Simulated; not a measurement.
**Ba2SeS (ordered alloy on rocksalt lattice): Wannier runs under varied settings**

Which of these Wannier inputs for Ba2SeS (ordered alloy on rocksalt lattice) end well? Each is run as it stands.

Program: an electronic-structure code. Level of theory: plane waves, PAW; the settings change from run to run, as each input shows. These are calculated values, not measurements.

3 further runs of the same task are left out: 3 that didn't finish. Runs told in other sessions of the task aren't counted.

**1. The starting structure**

The structure is tetragonal, space group P4/mmm (No. 123). The conventional cell has a = 4.624 Å, b = 4.624 Å, c = 6.541 Å, α = 90.00°, β = 90.00°, γ = 90.00°. S (site symmetry 4/mmm) has 6 Ba at 3.27 Å in its first shell of neighbours. Ba (site symmetry 4/mmm) has 4 Se at 3.27 Å and 2 S at 3.27 Å in its first shell of neighbours. Se (site symmetry 4/mmm) is surrounded by 6 Ba at 3.27 Å. Ba (site symmetry 4/mmm) has 4 S at 3.27 Å and 2 Se at 3.27 Å in its first shell of neighbours.

Coordinates:

```
CELL_PARAMETERS angstrom
4.62449 0.00000 0.00000
0.00000 4.62449 0.00000
0.00000 0.00000 6.54121
ATOMIC_POSITIONS crystal
S 0.00000 0.00000 0.00000
Ba 0.00000 0.00000 0.50000
Se 0.50000 0.50000 0.50000
Ba 0.50000 0.50000 0.00000
```

The cell was relaxed beforehand with r2SCAN; those runs aren't shown. No run includes spin-orbit coupling, which matters for Ba.

**2. Run 1**

Input file input.yaml:

```yaml
crystal:
  lattice:
    - [4.6244860765, 0.0, 0.0]
    - [0.0, 4.6244860765, 0.0]
    - [0.0, 0.0, 6.541210434]
  atoms:
    - { symbol: S, position: [0.0, 0.0, 0.0] }
    - { symbol: Ba, position: [0.0, 0.0, 0.5] }
    - { symbol: Se, position: [0.5, 0.5, 0.5] }
    - { symbol: Ba, position: [0.5, 0.5, 0.0] }
kpoints:
  mp_grid: { grid: [4, 4, 4] }
  band_path:
    path:
      - [[0.0, 0.0, 0.0], [3.112339371256e-85, 0.5, 2.066309519715e-34], [0.5, 0.5, -1.869518136885e-34], [0.0, 0.0, 0.0], [-5.923191097104e-52, 2.012502393929e-51, 0.5], [-5.923191097104e-52, 0.5, 0.5], [0.5, 0.5, 0.5], [-5.923191097104e-52, 2.012502393929e-51, 0.5]]
      - [[3.112339371256e-85, 0.5, 2.066309519715e-34], [-5.923191097104e-52, 0.5, 0.5]]
      - [[0.5, 0.5, -1.869518136885e-34], [0.5, 0.5, 0.5]]
    npoints: 10
hamiltonian:
  xc: pbe
scf:
  occupations: { method: fixed }
  n_extra_bands: 8
output:
  forces: false
  stress: false
  eigenvalues: true
  wannier:
    kmesh: [4, 4, 4]
    projections:
      - { species: Ba, l: s, shell: 6 }
      - { species: S, l: p, shell: 3 }
      - { species: Se, l: p, shell: 4 }
    minimise: true
    write_hr: true
    conv_tol: 1.0e-08
    max_iter: 3000
    disentanglement: { window: [-4.07, 20.03], frozen_window: [-1.07, 8.83] }
```

Run with:

```
> dft run input.yaml --threads 4 --pin off --max-ram 3686MiB --backend cpu --events-out ev --progress --plain --runs-dir out
```

Output:

```text
Warning: RAYON_NUM_THREADS=4 ignored (pool sized by the plan → 4); use --threads N
scf.n_extra_bands = 8 over 21 filled bands (N_el = 42.0): the run solves 29 bands
Engine: dft, aarch64-unknown-linux-gnu
Pseudopotentials: kind: paw
Pseudopotential: S, paw, valence charge 6, recommended cutoff 420 eV (normal), S.paw
Pseudopotential: Ba, paw, valence charge 10, recommended cutoff 420 eV (normal), Ba.paw
Pseudopotential: Se, paw, valence charge 16, recommended cutoff 420 eV (normal), Se.paw
Functional definition: PBE
  parameter kappa = 0.804
  parameter beta = 0.06672455060314922
  exchange = pbe_x(kappa = kappa, mu = beta*pi^2/3)
  correlation = pbe_c(beta = beta)
Crystal: 4 atoms, lattice volume = 139.889 Å³
Basis set: ecut = 420 eV, 2725 PW (Γ)
Bands: 29, of which v1, the nominal top of the filled ones, is band 21 counted from 1 (20 counted from 0)
Symmetry: 16 space group operations
Space group: P4/mmm (ITA 123), of the structure as read, at distance tolerance 5.2e-5 Å
k-points: 18 of 64
Non-local potential: S, projectors of the file, l = 0: 2, l = 1: 2, l = 2: 2
Non-local potential: Ba, projectors of the file, l = 0: 3, l = 1: 2, l = 2: 2, l = 3: 2
Non-local potential: Se, projectors of the file, l = 0: 2, l = 1: 2, l = 2: 3, l = 3: 1
PAW form: soft (Blöchl's): semilocal exchange-correlation on the pseudo side does not see the compensation charge
PAW one-centre angular grid: S, 110 points (default); XC on 64 Gauss nodes
PAW one-centre angular grid: Ba, 194 points (default); XC on 64 Gauss nodes
PAW one-centre angular grid: Se, 590 points (default); XC on 64 Gauss nodes
Initial density: superposition of atomic densities (neutral atoms: chi_scale 0, normalization atom), corrected by the library's trained network
Initial wavefunctions: pseudopotential atomic-orbital guess
Functional: x = pbe(κ = 0.804, μ = 0.2195149727645171), c = pbe(β = 0.06672455060314922)
SCF iter   1: F=—  HF=-18278.597051 eV  |F-HF|=—  |Δ(HF+E_count)|=         —  Δρ=6.87e-4  dr2=1.76e-3  ethr=1.77e-3  ⟨swp⟩=5.7  Hψ=2129  notcnv=0  defer=96
preconditioner: auto → Resta (q_TF=auto, 2.233 Å⁻¹)  ε∞=3.0  [insulator: Δε(μ)=2.079 eV  Ē_g=11.800 eV  n_scr=28 (ndim 8)  ℏωp=16.6 eV  f_vac=0.007  ε∞_Penn≈3.0]
SCF iter   2: F=—  HF=-18278.595830 eV  |F-HF|=—  |Δ(HF+E_count)|=   1.22e-3  Δρ=3.08e-4  dr2=3.77e-4  ethr=4.20e-6  ⟨swp⟩=2.2  Hψ=1082  notcnv=0  defer=108
SCF iter   3: F=—  HF=-18278.595780 eV  |F-HF|=—  |Δ(HF+E_count)|=   4.93e-5  Δρ=1.43e-4  dr2=3.96e-5  ethr=8.98e-7  ⟨swp⟩=2.6  Hψ=790  notcnv=0  defer=108
SCF iter   4: F=—  HF=-18278.595769 eV  |F-HF|=—  |Δ(HF+E_count)|=   1.15e-5  Δρ=4.98e-5  dr2=6.86e-6  ethr=9.42e-8  ⟨swp⟩=2.0  Hψ=844  notcnv=0  defer=91
SCF iter   5: F=—  HF=-18278.595769 eV  |F-HF|=—  |Δ(HF+E_count)|=   4.37e-7  Δρ=2.38e-5  dr2=1.97e-6  ethr=1.63e-8  ⟨swp⟩=2.1  Hψ=812  notcnv=0  defer=91
SCF iter   6: F=—  HF=-18278.595769 eV  |F-HF|=—  |Δ(HF+E_count)|=   6.08e-8  Δρ=7.55e-6  dr2=1.88e-7  ethr=4.68e-9  ⟨swp⟩=2.1  Hψ=585  notcnv=0  defer=91
SCF iter   7: F=-18278.595769 eV  HF=-18278.595769 eV  |F-HF|=2.24e-9  |Δ(HF+E_count)|=   1.44e-8  Δρ=1.18e-6  dr2=2.88e-9  ethr=2.38e-10  ⟨swp⟩=11.4  Hψ=3016  notcnv=0
SCF 1 converged in 7 iterations: F = -18278.595769 eV  dr2 = 2.88e-9
NSCF: frozen V_eff on 93 k-points
NSCF: frozen V_eff on 22 k-points
the Wannier pass solved 22 of the 64 points of its mesh, and has the states at the others by symmetry: states obtained by the crystal's operations at points that were solved too leave a residual of 4.57e-13 eV (read by the count's bands and the next), within 6.67e-6 eV
NSCF: frozen V_eff on 22 k-points
the Wannier pass solved 22 of the 64 points of its mesh, and has the states at the others by symmetry: states obtained by the crystal's operations at points that were solved too leave a residual of 1.77e-13 eV (read by the count's bands and the next), within 6.67e-6 eV
NSCF: frozen V_eff on 22 k-points
the Wannier pass solved 22 of the 64 points of its mesh, and has the states at the others by symmetry: states obtained by the crystal's operations at points that were solved too leave a residual of 4.43e-13 eV (read by the count's bands and the next), within 6.67e-6 eV
NSCF: frozen V_eff on 22 k-points
the Wannier pass solved 22 of the 64 points of its mesh, and has the states at the others by symmetry: states obtained by the crystal's operations at points that were solved too leave a residual of 4.02e-13 eV (read by the count's bands and the next), within 6.67e-6 eV
SCF converged after 7 iterations
Free energy (F): -18278.595769 eV
Harris-Foulkes:  -18278.595769 eV  (|F-HF|=2.24e-9)
Internal energy: -18278.595769 eV  (E = F + TS)
E sigma→0 (E₀):  -18278.595769 eV
Fermi energy:    5.932562 eV
--- Per-component energies (eV) ---
  E_band       = -497.218436
  E_kinetic    = 564.098953
  E_local      = -3715.169242  (includes V_loc(G=0)·N_el)
  E_nonlocal   = -454.611296
  E_hartree    = 1712.606802
  E_xc         = -540.131813
  E_vxc        = -460.236836  (∫ρ·V_xc dr)
  E_paw        = -12962.653789  (= ΣΔE_a)
  E_vpaw       = 143.486580  (= ΣTr[D̂ρ^β])
  E_aug_tail   = -0.000591  (compensation charges beyond the density's cutoff)
  E_ewald      = -2882.734793
  E_smearing   = -0.000000  (= −TS)
  E_closure    = 0.000000  (closes the sum)
  Σ components = -18278.595769   (vs F -18278.595769, Δ=0.00e0)
--- Band table (eV; the first three rows and the last of 18) ---
  k-point 0: bands = ["-39.4004", "-39.4003", "-39.3966", "-39.3966", "-39.3965", "-20.2871", "-20.2429", "-5.7662", "-5.5306", "-5.5306", "-5.3706", "-5.3706", "-5.3702", "-4.8248", "-4.2591", "5.3312", "5.7604", "5.7604", "5.9248", "5.9326", "5.9326", "8.0337", "9.2198", "9.7018", "9.7018", "9.7117", "10.5548", "10.5565", "11.5913"]
  k-point 1: bands = ["-39.4004", "-39.4003", "-39.3966", "-39.3966", "-39.3965", "-20.2810", "-20.2488", "-5.8922", "-5.6192", "-5.5094", "-5.5094", "-5.3922", "-5.3922", "-4.4935", "-4.0533", "4.9583", "5.2420", "5.7439", "5.7439", "5.8574", "5.8574", "8.1967", "9.3389", "9.7019", "10.1921", "10.1921", "10.6730", "11.0909", "11.4338"]
  k-point 2: bands = ["-39.4004", "-39.4003", "-39.3966", "-39.3966", "-39.3965", "-20.2703", "-20.2593", "-5.9921", "-5.7749", "-5.4725", "-5.4725", "-5.4293", "-5.4293", "-4.2509", "-3.8705", "4.5954", "4.7507", "5.7380", "5.7380", "5.7779", "5.7779", "8.5639", "8.7987", "10.3117", "10.3462", "10.9227", "11.1061", "11.3442", "11.3442"]
  k-point 17: bands = ["-39.4004", "-39.4003", "-39.3966", "-39.3966", "-39.3964", "-20.2499", "-20.2366", "-5.9401", "-5.7227", "-5.6769", "-5.6769", "-5.6175", "-5.6175", "-4.2141", "-3.8346", "4.7947", "4.9245", "5.3803", "5.3803", "5.4162", "5.4162", "9.9561", "9.9561", "10.1620", "10.1620", "11.8810", "11.9042", "12.3325", "12.4652"]
Error: a combination of the trial orbitals is all but absent from the optimal subspace at ik = 0: its weight there is 1.8e-15 of the largest combination's or less, which the computation cannot tell from zero, so that the projections give no starting gauge (the trial orbitals are those of output.wannier.projections, and ik = 0 is k-point 1 of the .win and .amn files); move output.wannier.disentanglement.frozen_window, whose bands are always kept in the subspace
```

Run time: 19 s. Hardware: 4 threads of Arm Neoverse V2, shared host; peak memory 0.56 GiB.

What is wrong: The run stopped with an error. Some combination of the trial orbitals has almost no weight, at one k point, in the states chosen from the window. Cure: choose trial orbitals that match the bands, or move the windows as the message advises.

**3. Run 2**

Changes to input.yaml since step 2:

```diff
@@ -22,3 +22,3 @@
   occupations: { method: fixed }
-  n_extra_bands: 8
+  n_extra_bands: 6
 output:
@@ -29,6 +29,3 @@
     kmesh: [4, 4, 4]
-    projections:
-      - { species: Ba, l: s, shell: 6 }
-      - { species: S, l: p, shell: 3 }
-      - { species: Se, l: p, shell: 4 }
+    projections: [{ species: Si, l: p }]
     minimise: true
@@ -36,3 +33,2 @@
     conv_tol: 1.0e-08
-    max_iter: 3000
-    disentanglement: { window: [-4.07, 20.03], frozen_window: [-1.07, 8.83] }
+    max_iter: 1000
```

Run with:

```
> dft run input.yaml --threads 4 --pin off --max-ram 3686MiB --backend cpu --events-out ev --progress --plain --runs-dir out
```

Output:

```text
Error: inconsistent input (output.wannier.projections[].species, crystal.atoms): output.wannier: Si is not a species of this cell
```

Wall time 0.05 s (4 threads of Arm Neoverse V2, shared host); peak memory 0.082 GiB.

What is wrong: Refused before any calculation. The projections name an element that isn't in the cell. To mend it, name an element of the cell.

**4. How the runs ended**

| run | settings | ended | fault | time |
| --- | --- | --- | --- | --- |
| 1 | PBE, 8 functions, 4×4×4, window -4.07 to 20.03 eV, frozen -1.07 to 8.83 eV | stopped by an error | some combination of the trial orbitals has almost no weight, at one k point, in the states chosen from the window | 19 s |
| 2 | PBE, 0 functions, 4×4×4 | refused | the projections name an element that isn't in the cell | 0.05 s |

**Reading.** 1 stopped by an error, 1 refused. No run passed without a fault or warning, so no result is quoted.
